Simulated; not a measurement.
# TiTeMo3: from a guess to a relaxed structure, part 3 of 3

Where does this trial cell of TiTeMo3 go when cell and atoms are let free?

DFT PBE, scalar-relativistic, plane waves, PAW. The steps go on from the part before.

## (4) Spin check on a coarse mesh

input.yaml reads:

```yaml
crystal:
  lattice:
    - [4.843938246, 0.0, 0.0]
    - [0.0, 4.843938246, 0.0]
    - [0.0, 0.0, 4.843938246]
  atoms:
    - { symbol: Ti, position: [0.0, 0.0, 0.0], spin: 1.0 }
    - { symbol: Te, position: [0.5, 0.5, 0.5] }
    - { symbol: Mo, position: [0.0, 0.5, 0.5], spin: 1.0 }
    - { symbol: Mo, position: [0.5, 0.0, 0.5], spin: 1.0 }
    - { symbol: Mo, position: [0.5, 0.5, 0.0], spin: 1.0 }
basis:
  ecutwfc: 420
kpoints:
  mp_grid: { grid: [4, 4, 4] }
hamiltonian:
  xc: pbe
scf:
  occupations: { method: gaussian, width: 0.1 }
  lower_state_search: "off"
output:
  forces: true
  stress: true
  eigenvalues: true
  populations: true
magnetization:
  spin_polarized: true
```

Run with:

```
> dft run input.yaml --threads 1 --pin off --max-ram 2560MiB --backend cpu --events-out ev --progress --plain --runs-dir out
```

The program printed, cut to the lines that bear on the results:

```text
[...]
SCF converged after 23 iterations
Magnetization: 1.5463 μB (35.7731 up, 34.2269 down)
Absolute magnetization: 1.6368 μB (∫|ρ↑−ρ↓|, with the PAW one-centre terms)
Spin contamination: 0.0408 ħ² per cell (⟨S²⟩ above its minimum at these occupations)
[...]
       -0.000000       0.334340       0.000000
        0.000000       0.000000       0.334340
  P = ⅓ Tr σ = 0.3343 GPa (3.343 kbar)
--- Band table (eV; the first three rows and the last of 20) ---
[...]
--- Löwdin populations: 5 sites ---
  site symbol       q [e]    m [muB]
     0     Ti     11.3452     0.8485
     1     Te     15.1495    -0.0181
     2     Mo     14.2813     0.2300
     3     Mo     14.2813     0.2300
     4     Mo     14.2813     0.2300
  spilling = 0.009449 (of n_electrons = 70.000000)
```

It took 22 s on 1 thread of AMD EPYC (Zen 3), shared host; peak memory 0.47 GiB.

Per atom:

| atom | moment in the atom's sphere (μB) | Löwdin electrons |
| --- | --- | --- |
| Ti1 | 0.76 | 11.35 |
| Te2 | -0.01 | 15.15 |
| Mo3 | 0.16 | 14.28 |
| Mo4 | 0.16 | 14.28 |
| Mo5 | 0.16 | 14.28 |

The Löwdin counts miss 0.66 of the 70 electrons, which the atomic orbitals do not span, so they are no charges.

The same cell is solved with trial moments on Mo and Ti. The largest site moment that stays is 0.76 μB and the cell's total 1.55 μB. The workflow keeps spin only above 0.25 μB on a site, so spin is kept from here on.

## (5) Relaxation on the finer mesh

The end of the coarse run is made exact in the group found at a tolerance of 0.06 Å and reduced to its primitive cell.

input.yaml reads:

```yaml
crystal:
  lattice:
    - [4.843938246, 0.0, 0.0]
    - [0.0, 4.843938246, 0.0]
    - [0.0, 0.0, 4.843938246]
  atoms:
    - { symbol: Ti, position: [0.0, 0.0, 0.0], spin: 0.83 }
    - { symbol: Te, position: [0.5, 0.5, 0.5] }
    - { symbol: Mo, position: [0.0, 0.5, 0.5], spin: 0.18 }
    - { symbol: Mo, position: [0.5, 0.0, 0.5], spin: 0.18 }
    - { symbol: Mo, position: [0.5, 0.5, 0.0], spin: 0.18 }
basis:
  ecutwfc: 420
kpoints:
  mp_grid: { grid: [8, 8, 8] }
hamiltonian:
  xc: pbe
scf:
  occupations: { method: gaussian, width: 0.1 }
output:
  forces: true
  stress: true
  eigenvalues: true
  populations: true
  write_density: true
  write_potential: true
  elf: true
  volumetric_format: npy
magnetization:
  spin_polarized: true
relax:
  adjacent_minimum: "off"
  f_tol: 0.01
  max_steps: 80
  cell: { stress_tol: 0.05 }
```

Run with:

```
> dft run input.yaml --threads 1 --pin off --max-ram 2560MiB --backend cpu --events-out ev --progress --plain --runs-dir out
```

The program printed:

```text
Warning: RAYON_NUM_THREADS=1 ignored (pool sized by the plan → 1); use --threads N
Engine: dft, x86_64-unknown-linux-gnu
Pseudopotentials: kind: paw
Pseudopotential: Ti, paw, valence charge 12, recommended cutoff 420 eV (normal), Ti.paw
Pseudopotential: Te, paw, valence charge 16, recommended cutoff 420 eV (normal), Te.paw
Pseudopotential: Mo, paw, valence charge 14, recommended cutoff 420 eV (normal), Mo.paw
Functional definition: PBE
  parameter kappa = 0.804
  parameter beta = 0.06672455060314922
  exchange = pbe_x(kappa = kappa, mu = beta*pi^2/3)
  correlation = pbe_c(beta = beta)
Crystal: 5 atoms, lattice volume = 113.657 Å³
Basis set: ecut = 420 eV, 2205 PW (Γ), exchange–correlation on 72×72×72 points (8 copies of the dense FFT grid, shifted against one another)
Bands: 43, of which v1, the nominal top of the filled ones, is band 35 counted from 1 (34 counted from 0)
Symmetry: 48 space group operations
Space group: Pm-3m (ITA 221), of the structure as read, at distance tolerance 4.8e-5 Å
Magnetic group: BNS 221.92 (UNI 1594), of the structure as read, at distance tolerance 4.8e-5 Å
k-points: 35 of 512
Non-local potential: Ti, projectors of the file, l = 0: 3, l = 1: 2, l = 2: 3, l = 3: 1
Non-local potential: Te, projectors of the file, l = 0: 2, l = 1: 2, l = 2: 2, l = 3: 2
Non-local potential: Mo, projectors of the file, l = 0: 3, l = 1: 2, l = 2: 2, l = 3: 1
PAW form: soft (Blöchl's): semilocal exchange-correlation on the pseudo side does not see the compensation charge
PAW one-centre angular grid: Ti, 590 points (default); XC on 64 Gauss nodes
PAW one-centre angular grid: Te, 590 points (default); XC on 64 Gauss nodes
PAW one-centre angular grid: Mo, 590 points (default); XC on 64 Gauss nodes
Initial density: superposition of atomic densities (chi_scale 0.1, normalization cell, long waves kept (reshape's long-wave potential 0.00 eV rms))
Starting moments: Σ|m| = 1.37 μB on 4 of 5 sites
Initial wavefunctions: pseudopotential atomic-orbital guess
Functional: x = pbe(κ = 0.804, μ = 0.2195149727645171), c = pbe(β = 0.06672455060314922)
SCF iter   1: F=—  HF=-24340.937668 eV  |F-HF|=—  |Δ(HF+E_count)|=         —  Δρ=4.05e-2 (↑4.05e-2 ↓4.03e-2)  dr2=1.39e1  dr2_m=7.84e-3  M=1.355 μB ∫|m|=1.370 μB  β_m=0.30  ethr=3.10e-3  ⟨swp⟩=5.8  Hψ=11735  notcnv=0
Mixer restart at iter 1: flushing history
preconditioner: auto → Kerker (q_TF=auto, 2.517 Å⁻¹)  [metal: Δε(μ)=0.008 eV  Ē_g=4.219 eV  σ=0.100 eV  W_gap=0.04  n_scr=26 (ndim 8)  ℏωp=18.4 eV  f_vac=0.000  D(μ)=9.84/eV (n_scr^D=122)]
spin=Collinear: Kerker preconditioning applied to the charge; magnetization (m = ρ↑ − ρ↓) channel mixes plain (no charge-response kernel on spin).
SCF iter   2: F=—  HF=-24339.805702 eV  |F-HF|=—  |Δ(HF+E_count)|=    1.13e0  Δρ=2.61e-2 (↑2.54e-2 ↓2.61e-2)  dr2=5.77e0  dr2_m=6.61e-3  M=1.348 μB ∫|m|=1.372 μB  β_m=0.54  ethr=3.10e-3  ⟨swp⟩=3.1  Hψ=5105  notcnv=0  defer=113
SCF iter   3: F=—  HF=-24338.385209 eV  |F-HF|=—  |Δ(HF+E_count)|=    1.42e0  Δρ=7.95e-3 (↑7.95e-3 ↓7.75e-3)  dr2=2.45e-1  dr2_m=2.97e-3  M=1.335 μB ∫|m|=1.424 μB  β_m=0.77  ethr=3.10e-3  ⟨swp⟩=3.9  Hψ=7379  notcnv=0  defer=118
SCF iter   4: F=—  HF=-24338.765373 eV  |F-HF|=—  |Δ(HF+E_count)|=         —  Δρ=3.09e-3 (↑2.79e-3 ↓3.09e-3)  dr2=2.25e-2  dr2_m=3.65e-3  M=1.317 μB ∫|m|=1.391 μB  β_m=0.77  ethr=3.50e-4  ⟨swp⟩=3.3  Hψ=6687  notcnv=0  defer=111
Mixer restart at iter 4: flushing history
SCF iter   5: F=—  HF=-24338.764659 eV  |F-HF|=—  |Δ(HF+E_count)|=   7.14e-4  Δρ=1.35e-3 (↑1.13e-3 ↓1.35e-3)  dr2=3.72e-3  dr2_m=7.30e-4  M=1.340 μB ∫|m|=1.407 μB  β_m=0.89  ethr=3.22e-5  ⟨swp⟩=2.0  Hψ=4661  notcnv=0  defer=110
SCF iter   6: F=—  HF=-24338.766348 eV  |F-HF|=—  |Δ(HF+E_count)|=   1.69e-3  Δρ=6.38e-4 (↑6.07e-4 ↓6.38e-4)  dr2=2.21e-3  dr2_m=1.08e-4  M=1.379 μB ∫|m|=1.438 μB  β_m=0.94  ethr=5.32e-6  ⟨swp⟩=2.3  Hψ=4078  notcnv=0  defer=108
SCF iter   7: F=—  HF=-24338.766607 eV  |F-HF|=—  |Δ(HF+E_count)|=   2.58e-4  Δρ=2.61e-4 (↑2.61e-4 ↓2.49e-4)  dr2=2.39e-4  dr2_m=4.11e-5  M=1.386 μB ∫|m|=1.444 μB  β_m=0.97  ethr=3.15e-6  ⟨swp⟩=2.0  Hψ=5291  notcnv=0  defer=106
SCF iter   8: F=—  HF=-24338.766587 eV  |F-HF|=—  |Δ(HF+E_count)|=   1.94e-5  Δρ=2.34e-4 (↑2.34e-4 ↓5.71e-5)  dr2=1.04e-4  dr2_m=1.76e-5  M=1.393 μB ∫|m|=1.450 μB  β_m=0.99  ethr=3.41e-7  ⟨swp⟩=2.3  Hψ=4495  notcnv=0  defer=106
SCF iter   9: F=—  HF=-24338.766624 eV  |F-HF|=—  |Δ(HF+E_count)|=   3.72e-5  Δρ=2.18e-4 (↑2.18e-4 ↓4.13e-5)  dr2=9.37e-5  dr2_m=1.32e-5  M=1.395 μB ∫|m|=1.451 μB  β_m=0.99  ethr=1.48e-7  ⟨swp⟩=1.6  Hψ=3531  notcnv=0  defer=107
SCF iter  10: F=—  HF=-24338.766639 eV  |F-HF|=—  |Δ(HF+E_count)|=   1.48e-5  Δρ=4.61e-5 (↑3.09e-5 ↓4.61e-5)  dr2=1.12e-6  dr2_m=1.48e-6  M=1.398 μB ∫|m|=1.453 μB  β_m=1.00  ethr=1.34e-7  ⟨swp⟩=2.1  Hψ=4233  notcnv=0  defer=107
SCF iter  11: F=—  HF=-24338.766639 eV  |F-HF|=—  |Δ(HF+E_count)|=   1.74e-7  Δρ=1.14e-5 (↑1.14e-5 ↓1.01e-5)  dr2=2.40e-7  dr2_m=8.28e-8  M=1.399 μB ∫|m|=1.454 μB  β_m=1.00  ethr=1.59e-9  ⟨swp⟩=2.7  Hψ=5565  notcnv=0  defer=107
SCF iter  12: F=—  HF=-24338.766639 eV  |F-HF|=—  |Δ(HF+E_count)|=   8.45e-8  Δρ=5.29e-6 (↑4.99e-6 ↓5.29e-6)  dr2=3.51e-8  dr2_m=2.05e-8  M=1.399 μB ∫|m|=1.454 μB  β_m=0.97  ethr=3.42e-10  ⟨swp⟩=2.6  Hψ=5558  notcnv=0  defer=107
SCF iter  13: F=—  HF=-24338.766639 eV  |F-HF|=—  |Δ(HF+E_count)|=   1.89e-8  Δρ=4.86e-6 (↑4.86e-6 ↓1.28e-6)  dr2=3.28e-8  dr2_m=8.82e-9  M=1.399 μB ∫|m|=1.454 μB  β_m=0.99  ethr=5.01e-11  ⟨swp⟩=2.1  Hψ=5211  notcnv=0  defer=107
SCF iter  14: F=—  HF=-24338.766639 eV  |F-HF|=—  |Δ(HF+E_count)|=   3.51e-9  Δρ=3.49e-7 (↑3.49e-7 ↓2.82e-7)  dr2=4.21e-10  dr2_m=2.24e-11  M=1.399 μB ∫|m|=1.453 μB  β_m=0.99  ethr=4.69e-11  ⟨swp⟩=2.2  Hψ=4761  notcnv=0  defer=107
SCF iter  15: F=-24338.766639 eV  HF=-24338.766639 eV  |F-HF|=1.24e-10  |Δ(HF+E_count)|=  2.55e-11  Δρ=1.31e-7 (↑1.31e-7 ↓1.25e-7)  dr2=1.34e-10  dr2_m=5.33e-13  M=1.399 μB ∫|m|=1.453 μB  ethr=1.00e-12  ⟨swp⟩=10.9  Hψ=17665  notcnv=0
SCF 1 converged in 15 iterations: F = -24338.766639 eV  dr2 = 1.34e-10
relax step   1: F+E_penalty+E_count = -24338.76663947 eV  Δ(F+E_penalty+E_count) = +0.000e0 eV  max|allowed force component| = 3.829e-29 eV/Å  Δτ_max = 0.0000 Å  P = +0.300 GPa  Ω = 113.657 Å³  (15 SCF iters, dr2 threshold 1.00e-7 eV, accepted)
[... 19 lines left out ...]
relax step   2: F+E_penalty+E_count = -24338.76669866 eV  Δ(F+E_penalty+E_count) = -5.919e-5 eV  max|allowed force component| = 1.557e-29 eV/Å  Δτ_max = 0.0000 Å  P = -0.203 GPa  Ω = 114.134 Å³  energy of the carried Pulay correction = -8.136e-5 eV  (10 SCF iters, dr2 threshold 2.25e-7 eV, accepted)
[... 14 lines left out ...]
relax step   3: F+E_penalty+E_count = -24338.76685500 eV  Δ(F+E_penalty+E_count) = -1.563e-4 eV  max|allowed force component| = 1.015e-29 eV/Å  Δτ_max = 0.0000 Å  P = -0.001 GPa  Ω = 113.941 Å³  energy of the carried Pulay correction = -4.846e-5 eV  (9 SCF iters, dr2 threshold 1.03e-7 eV, accepted)
[... 14 lines left out ...]
relax step   4: F+E_penalty+E_count = -24338.76689716 eV  Δ(F+E_penalty+E_count) = -4.216e-5 eV  max|allowed force component| = 7.258e-30 eV/Å  Δτ_max = 0.0000 Å  P = -0.001 GPa  Ω = 113.941 Å³  stress off target by 1.17e-3 GPa  SCF on the basis re-selected at this cell (its energy is not comparable with the rows above)  (8 SCF iters)
basis re-selected at this cell: Δ(F+E_penalty+E_count) = -4.216e-5 eV, ΔP = -0.000 GPa vs the last step (what re-selecting the basis moved, of the pressure what is left beyond the Pulay correction that the steps carried, after the strain that the cell walked since its last selection, with what the two solves' SCF thresholds leave and, on support functions, any second-order correction that the steps lacked; it is no measure of the basis error at this ecutwfc). This SCF's stress stands 1.17e-3 GPa from its target on what of the cell is left free (relax.cell.stress_tol is 5.00e-2 GPa) and its largest allowed force component is 7.26e-30 eV/Å (relax.f_tol is 1.00e-2 eV/Å): within both
SCF converged after 8 iterations
Magnetization: 1.4046 μB (35.7023 up, 34.2977 down)
Absolute magnetization: 1.4650 μB (∫|ρ↑−ρ↓|, with the PAW one-centre terms)
Spin contamination: 0.0392 ħ² per cell (⟨S²⟩ above its minimum at these occupations)
Per-site moments (μB) at R_I (Å): [(0.6656575390551557, 1.4140626637088638), (-0.006600225671366147, 0.9998932985312502), (0.15515274727877848, 0.9998932985312502), (0.15515274727877845, 0.9998932985312502), (0.15515274727877867, 0.9998932985312502)]
Free energy (F): -24338.766897 eV
Harris-Foulkes:  -24338.766897 eV  (|F-HF|=2.91e-11)
Internal energy: -24338.729888 eV  (E = F + TS)
E sigma→0 (E₀):  -24338.748393 eV
Entropy (-TS):   -0.037009 eV (-7.402 meV/atom)
Fermi energy:    12.670681 eV
--- Per-component energies (eV) ---
  E_band       = -885.362618
  E_kinetic    = 1769.041204
  E_local      = -6018.455548  (includes V_loc(G=0)·N_el)
  E_nonlocal   = 134.775551
  E_hartree    = 2559.238446
  E_xc         = -764.930234
  E_vxc        = -903.382398  (∫ρ·V_xc dr)
  E_paw        = -15317.004585  (= ΣΔE_a)
  E_vpaw       = -985.818459  (= ΣTr[D̂ρ^β])
  E_aug_tail   = 0.000100  (compensation charges beyond the density's cutoff)
  E_ewald      = -6701.394824
  E_smearing   = -0.037009  (= −TS)
  E_closure    = 0.000000  (closes the sum)
  Σ components = -24338.766897   (vs F -24338.766897, Δ=0.00e0)
--- Forces (eV/Å), atoms counted from 1 ---
  atom   1  Ti    -0.00000000    -0.00000000    -0.00000000
  atom   2  Te    -0.00000000     0.00000000     0.00000000
  atom   3  Mo     0.00000000    -0.00000000     0.00000000
  atom   4  Mo     0.00000000    -0.00000000     0.00000000
  atom   5  Mo    -0.00000000    -0.00000000     0.00000000
  max |Σ_I F_I| component: 2.96e-29 eV/Å
--- Stress (GPa, compression-positive) ---
       -0.001170      -0.000000      -0.000000
       -0.000000      -0.001170       0.000000
       -0.000000       0.000000      -0.001170
  P = ⅓ Tr σ = -0.0012 GPa (-0.012 kbar)
--- Band table (eV; the first three rows and the last of 70) ---
  k-point 0 ↑: bands = ["-48.1533", "-48.1330", "-48.1330", "-45.4167", "-25.0838", "-25.0838", "-24.9659", "-24.9659", "-24.9659", "-22.4723", "-22.4723", "-22.4723", "-22.1898", "-22.1898", "-22.1898", "-22.1882", "-22.1882", "-22.1882", "-21.5941", "-21.5941", "-21.5941", "-1.3119", "8.4928", "9.5073", "9.5073", "9.5073", "9.9479", "9.9479", "9.9479", "10.5465", "10.5465", "12.1865", "12.1865", "12.1865", "12.3150", "12.3150", "13.8072", "13.8072", "14.1783", "14.1783", "14.1783", "14.2946", "14.2946"]
[... 3 lines left out ...]
--- Relaxed structure (3 steps of the walk, 3 accepted, 1 SCFs on fresh bases) ---
  F+E_penalty+E_count = -24338.76689716 eV   max|allowed force component| = 7.258e-30 eV/Å   (the final SCF, on the basis selected at the relaxed cell)
  cell:  # Å, volume = 113.9408 Å³
    - [4.847967508030304, -3.3703774026776627e-34, -3.209883240645393e-35]
    - [-3.3703774026776627e-34, 4.847967508030304, 2.0061770254033706e-36]
    - [-3.209883240645393e-35, 2.0061770254033706e-36, 4.847967508030304]
  atoms:
    - { symbol: Ti, position: [1.6980657856206464e-36, -4.6593268510620485e-38, -6.5230575920081915e-37] }
    - { symbol: Te, position: [0.5, 0.5, 0.5] }
    - { symbol: Mo, position: [-1.6152333084242222e-36, 0.5, 0.5] }
    - { symbol: Mo, position: [0.5, -1.2424871603886632e-37, 0.5] }
    - { symbol: Mo, position: [0.5, 0.5, 2.795596110808996e-37] }
--- Löwdin populations: 5 sites ---
  site symbol       q [e]    m [muB]
     0     Ti     11.3397     0.7490
     1     Te     15.1570    -0.0163
     2     Mo     14.2695     0.2237
     3     Mo     14.2695     0.2237
     4     Mo     14.2695     0.2237
  spilling = 0.009928 (of n_electrons = 70.000000)
```

Run time: 2.7 min. Hardware: 1 thread of AMD EPYC (Zen 3), shared host; peak memory 0.63 GiB.

The steps of the relaxation:

| step | E - E(step 1) (eV/cell) | largest force component (eV/Å) | pressure (GPa) | volume (Å³) |
| --- | --- | --- | --- | --- |
| 1 | 0.0000 | 0.0000 | 0.30 | 113.66 |
| 2 | -0.0001 | 0.0000 | -0.20 | 114.13 |
| 3 | -0.0002 | 0.0000 | 0.00 | 113.94 |
| 4 | -0.0003 | 0.0000 | 0.00 | 113.94 |

Step 1 is the start. Step 4 repeats the geometry before it on a plane-wave basis chosen anew for that cell, so its energy need not be comparable with the rows above.

|  | before | after | change |
| --- | --- | --- | --- |
| a (Å) | 4.844 | 4.848 | +0.1 % |
| b (Å) | 4.844 | 4.848 | +0.1 % |
| c (Å) | 4.844 | 4.848 | +0.1 % |
| volume (Å³/atom) | 22.73 | 22.79 | +0.2 % |
| shortest distance (Å) | 2.422 | 2.424 | +0.1 % |
| space group (0.01 Å) | Pm-3m | Pm-3m | same |

The run keeps the 48 symmetry operations of the start, so it could not have lowered the symmetry.

By site:

| atom | moment in the atom's sphere (μB) | Löwdin electrons |
| --- | --- | --- |
| Ti1 | 0.67 | 11.34 |
| Te2 | -0.01 | 15.16 |
| Mo3 | 0.16 | 14.27 |
| Mo4 | 0.16 | 14.27 |
| Mo5 | 0.16 | 14.27 |

The Löwdin counts miss 0.70 of the 70 electrons, which the atomic orbitals do not span, so they are no charges.

Density in a lattice plane of the grid's cell (edges 4.85 and 4.85 Å, at 0.500 of the third edge), which holds Te and Mo.

Ten even steps from ' ' (0.07 e/Å³) to '@' (15.87 e/Å³):
```
                  ..----==----..                
                  ..::::--::::..                
                      ......                    
                                                
                                                
                                                
....                  ......                  ..
--::::..            ..------..            ..::::
==----::          ..==**%%**==..          ::----
====--::..        ::++%%@@%%++::        ..::--==
==----::          ..==**%%**==..          ::----
--::::..            ..------..            ..::::
....                  ......                  ..
                                                
                                                
                                                
                      ......                    
                  ..::::--::::..                
                  ..----==----..                
                ..::--======--::..              
```
Columns run along the first of these edges and rows up along the second, over one cell in 24 and 20 even steps from the bottom left corner. Atoms in the plane (fractional): Te at (0.50, 0.50), Mo at (1.00, 0.50), Mo at (0.50, 0.00).

ELF in the same plane.

Ten even steps from ' ' (0.02) to '@' (0.75):
```
--======--::::--**@@@@%%##%%@@@@**--::::--======
--========--::::==##@@@@@@@@@@##==::::--========
----====++==--::::==**%%%%%%**==::::--========--
::::--====++==--::::--======--::::--==++====--::
::::::::--==++++======++++++======++++==--::::::
====--::::--++**********************++--::::--==
%%%%**==::--==******++======++******==--::==**%%
@@@@@@##==--==****++--......--++****==--==##@@@@
##%%@@@@**==++**++--..      ..--++**++==**@@@@%%
==**@@@@##==++**++--          --++**++==##@@@@**
##%%@@@@**==++**++--..      ..--++**++==**@@@@%%
@@@@@@##==--==****++--......--++****==--==##@@@@
%%%%**==::--==******++======++******==--::==**%%
====--::::--++**********************++--::::--==
::::::::--==++++======++++++======++++==--::::::
::::--====++==--::::--======--::::--==++====--::
----====++==--::::==**%%%%%%**==::::--========--
--========--::::==##@@@@@@@@@@##==::::--========
--======--::::--**@@@@%%##%%@@@@**--::::--======
----==----::::==##@@@@**==**@@@@##==::::----==--
```
Columns run along the first of these edges and rows up along the second, over one cell in 24 and 20 even steps from the bottom left corner. Atoms in the plane (fractional): Te at (0.50, 0.50), Mo at (1.00, 0.50), Mo at (0.50, 0.00).

Both are smooth fields of the valence electrons: close to the nuclei they are not physical.

Spin density (up less down) in a lattice plane of the grid's cell (edges 4.85 and 4.85 Å, at 0.500 of the third edge), which holds Te and Mo.

Ten even steps from '0' (-0.01 e/Å³) to '9' (0.05 e/Å³):
```
111111101377777310111111
111111112454245421111111
111111112331013321111111
111111112221112221111111
011111111111111111111111
001221111111111111112210
012322111111111111122321
566432111111111111123466
986311111111111111111368
984101111111111111110148
986311111111111111111368
566432111111111111123466
012322111111111111122321
001221111111111111112210
011111111111111111111111
111111112221112221111111
111111112331013321111111
111111112454245421111111
111111101377777310111111
111111000279997200011111
```
Columns run along the first of these edges and rows up along the second, over one cell in 24 and 20 even steps from the bottom left corner. Atoms in the plane (fractional): Te at (0.50, 0.50), Mo at (1.00, 0.50), Mo at (0.50, 0.00).

The highest ELF values outside the cores: 0.53 beside Te, off the lines to its neighbours, 1.2 Å from Te; 0.48 in the shell around Te, 0.9 Å from Te.

## (6) Outcome

This closing draws on all 3 parts. Changes of volume or cell count from the first structure of part 1.

| quantity | value |
| --- | --- |
| symmetry at the end (tolerance 0.05 Å) | space group Pm-3m (No. 221) |
| conventional cell | a = 4.848 Å, b = 4.848 Å, c = 4.848 Å, α = 90.00°, β = 90.00°, γ = 90.00° |
| volume | 22.79 Å³/atom |
| energy over the elements | +1.79 eV/atom |
| gap on the mesh | none (metal) |
| total moment | 1.40 μB/cell |

**Reading.** The space group Pm-3m (No. 221) is kept, and the volume per atom grows by 25.3 % from the first guess. With a positive formation energy it can't be a ground state. No finished test with a distortion of lower symmetry is shown, so the end may be a saddle point. Spin-orbit coupling is left out for Te. Other magnetic orders were not searched.
